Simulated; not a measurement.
# BaIn3O: what a guessed cell relaxes into, part 3 of 3

The task: take a trial cell of BaIn3O to zero force and stress.

DFT PBE, scalar-relativistic, plane waves, PAW. Earlier steps stand in the parts before.

**5. Spin check on a coarse mesh**

Contents of input.yaml:

```yaml
crystal:
  lattice:
    - [5.1602588139, 0.0, 0.0]
    - [0.0, 5.1602588139, 0.0]
    - [0.0, 0.0, 5.1602588139]
  atoms:
    - { symbol: Ba, position: [0.0, 0.0, 0.0] }
    - { symbol: In, position: [0.0, 0.5, 0.5] }
    - { symbol: In, position: [0.5, 0.0, 0.5] }
    - { symbol: In, position: [0.5, 0.5, 0.0] }
    - { symbol: O, position: [0.5, 0.5, 0.5], spin: 1.0 }
basis:
  ecutwfc: 420
kpoints:
  mp_grid: { grid: [4, 4, 4] }
hamiltonian:
  xc: pbe
scf:
  occupations: { method: gaussian, width: 0.1 }
  lower_state_search: "off"
output:
  forces: true
  stress: true
  eigenvalues: true
  populations: true
magnetization:
  spin_polarized: true
```

Command:

```
$ dft run input.yaml --threads 1 --pin off --max-ram 2048MiB --backend cpu --events-out ev --progress --plain --runs-dir out
```

Output (excerpt; [...] marks lines left out):

```text
[...]
SCF converged after 21 iterations
Magnetization: 0.0001 μB (27.5001 up, 27.4999 down)
Absolute magnetization: 0.0001 μB (∫|ρ↑−ρ↓|, with the PAW one-centre terms)
Spin contamination: 0.0000 ħ² per cell (⟨S²⟩ above its minimum at these occupations)
[...]
        0.000000       0.058748       0.000000
        0.000000       0.000000       0.058748
  P = ⅓ Tr σ = 0.0587 GPa (0.587 kbar)
--- Band table (eV; the first three rows and the last of 20) ---
[...]
--- Löwdin populations: 5 sites ---
  site symbol       q [e]    m [muB]
     0     Ba      8.2786     0.0000
     1     In     13.1775     0.0000
     2     In     13.1775     0.0000
     3     In     13.1775     0.0000
     4      O      6.7167     0.0000
  spilling = 0.008585 (of n_electrons = 55.000000)
```

It took 16 s on 1 thread of Arm Neoverse V1, shared host; peak memory 0.43 GiB.

By site:

| atom | Löwdin electrons |
| --- | --- |
| Ba1 | 8.28 |
| In2 | 13.18 |
| In3 | 13.18 |
| In4 | 13.18 |
| O5 | 6.72 |

The Löwdin counts miss 0.47 of the 55 electrons, which the atomic orbitals do not span, so they are no charges.

The same cell is solved with trial moments on O. The largest site moment that stays is 0.00 μB and the cell's total 0.00 μB. The workflow keeps spin only above 0.25 μB on a site, so the next run goes without spin.

**6. Final relaxation**

The end of the coarse run is made exact in the group found at a tolerance of 0.06 Å and reduced to its primitive cell.

Contents of input.yaml:

```yaml
crystal:
  lattice:
    - [5.1602588139, 0.0, 0.0]
    - [0.0, 5.1602588139, 0.0]
    - [0.0, 0.0, 5.1602588139]
  atoms:
    - { symbol: Ba, position: [0.0, 0.0, 0.0] }
    - { symbol: In, position: [0.0, 0.5, 0.5] }
    - { symbol: In, position: [0.5, 0.0, 0.5] }
    - { symbol: In, position: [0.5, 0.5, 0.0] }
    - { symbol: O, position: [0.5, 0.5, 0.5] }
basis:
  ecutwfc: 420
kpoints:
  mp_grid: { grid: [8, 8, 8] }
hamiltonian:
  xc: pbe
scf:
  occupations: { method: gaussian, width: 0.1 }
output:
  forces: true
  stress: true
  eigenvalues: true
relax:
  adjacent_minimum: "off"
  f_tol: 0.01
  max_steps: 80
  cell: { stress_tol: 0.05 }
```

Command:

```
$ dft run input.yaml --threads 1 --pin off --max-ram 2048MiB --backend cpu --events-out ev --progress --plain --runs-dir out
```

Output (excerpt; [...] marks lines left out):

```text
Warning: RAYON_NUM_THREADS=1 ignored (pool sized by the plan → 1); use --threads N
[...]
[... 5 set-up lines as earlier in the session ...]
[...]
Crystal: 5 atoms, lattice volume = 137.409 Å³
[...]
  cell:  # Å, volume = 136.8921 Å³
    - [5.153782708122771, -1.4444474582904269e-34, 0.0]
    - [-1.4444474582904269e-34, 5.153782708122771, 0.0]
    - [0.0, 0.0, 5.153782708122771]
  atoms:
    - { symbol: Ba, position: [-9.622168803817606e-37, 2.527034231305634e-37, 5.831617456859155e-38] }
    - { symbol: In, position: [1.662010975204859e-36, 0.5, 0.5] }
    - { symbol: In, position: [0.5, -8.747426185288844e-38, 0.5] }
    - { symbol: In, position: [0.5, 0.5, 9.719362428098592e-39] }
    - { symbol: O, position: [0.5, 0.5, 0.5] }
```

Run time: 33 s. Hardware: 1 thread of Arm Neoverse V1, shared host; peak memory 0.45 GiB.

The steps of the relaxation:

| step | E - E(step 1) (eV/cell) | largest force component (eV/Å) | pressure (GPa) | volume (Å³) |
| --- | --- | --- | --- | --- |
| 1 | 0.0000 | 0.0000 | -0.11 | 137.41 |
| 2 | -0.0005 | 0.0000 | 0.04 | 136.89 |
| 3 | -0.0001 | 0.0000 | 0.03 | 136.89 |

Step 1 is the start. Step 3 repeats the geometry before it on a plane-wave basis chosen anew for that cell, so its energy need not be comparable with the rows above.

|  | before | after | change |
| --- | --- | --- | --- |
| a (Å) | 5.160 | 5.154 | -0.1 % |
| b (Å) | 5.160 | 5.154 | -0.1 % |
| c (Å) | 5.160 | 5.154 | -0.1 % |
| volume (Å³/atom) | 27.48 | 27.38 | -0.4 % |
| shortest distance (Å) | 2.580 | 2.577 | -0.1 % |
| space group (0.01 Å) | Pm-3m | Pm-3m | same |

The run keeps the 48 symmetry operations of the start, so it could not have lowered the symmetry.

**7. A run with other settings**

input.yaml: that of step 6 with these lines changed.

```diff
@@ -19,10 +19,11 @@
   occupations: { method: gaussian, width: 0.1 }
+  max_iter: 100
 output:
   forces: true
+  eigenvalues: true
   stress: true
-  eigenvalues: true
 relax:
   adjacent_minimum: "off"
-  f_tol: 0.01
-  max_steps: 80
+  f_tol: 1.0e-09
+  max_steps: 30
   cell: { stress_tol: 0.05 }
```

Command:

```
$ dft run input.yaml --threads 1 --pin off --max-ram 2048MiB --backend cpu --events-out ev --progress --plain --runs-dir out
```

Output (excerpt; [...] marks lines left out):

```text
Warning: RAYON_NUM_THREADS=1 ignored (pool sized by the plan → 1); use --threads N
[...]
[... 5 set-up lines as earlier in the session ...]
[...]
Crystal: 5 atoms, lattice volume = 137.409 Å³
[...]
  cell:  # Å, volume = 136.8921 Å³
    - [5.153782708122771, -1.4444474582904269e-34, 0.0]
    - [-1.4444474582904269e-34, 5.153782708122771, 0.0]
    - [0.0, 0.0, 5.153782708122771]
  atoms:
    - { symbol: Ba, position: [-9.622168803817606e-37, 2.527034231305634e-37, 5.831617456859155e-38] }
    - { symbol: In, position: [1.662010975204859e-36, 0.5, 0.5] }
    - { symbol: In, position: [0.5, -8.747426185288844e-38, 0.5] }
    - { symbol: In, position: [0.5, 0.5, 9.719362428098592e-39] }
    - { symbol: O, position: [0.5, 0.5, 0.5] }
```

It took 35 s on 1 thread of Arm Neoverse V1, shared host; peak memory 0.44 GiB.

**8. Can this result be trusted?**

This run ends as converged. Convergence says nothing about whether the input makes sense.

In the input, relax.f_tol is 1.0e-09. What could go wrong: force tolerance out of reach. Here it did no harm, as the sound run's energy shows (within 1 meV an atom).

To undo it: set relax.f_tol to 0.01.

| run | ending | energy change | pressure (GPa) | gap (eV) | force (eV/Å) | cycles | time |
| --- | --- | --- | --- | --- | --- | --- | --- |
| step 6 | converged | 0 | 0.0 | 0.00 | 0.00 | - | 33 s |
| altered | converged | 0.0 meV/atom | 0.0 | 0.00 | 0.00 | - | 35 s |

Energy and cycle count are those of the reference, so the change (convergence setting) left the result and the number of cycles as they were.

**9. Results**

What follows sums up all 3 parts. Changes of volume or cell count from the first structure of part 1.

| quantity | value |
| --- | --- |
| symmetry at the end (tolerance 0.05 Å) | space group Pm-3m (No. 221) |
| conventional cell | a = 5.154 Å, b = 5.154 Å, c = 5.154 Å, α = 90.00°, β = 90.00°, γ = 90.00° |
| volume | 27.38 Å³/atom |
| energy over the elements (uncorrected; H, N, O, F and Cl as molecules) | -0.37 eV/atom |
| gap on the mesh | none (metal) |

In words: The space group Pm-3m (No. 221) is kept, and the volume per atom grows by 22.9 % from the first guess. It lies below the elements, which doesn't yet make it stable: competing phases were not computed in this session. No finished test with a distortion of lower symmetry is shown, so the end may be a saddle point. A spin-polarised run here lost its starting moments, which speaks against magnetism, though one start doesn't rule it out. Other magnetic orders were not searched.
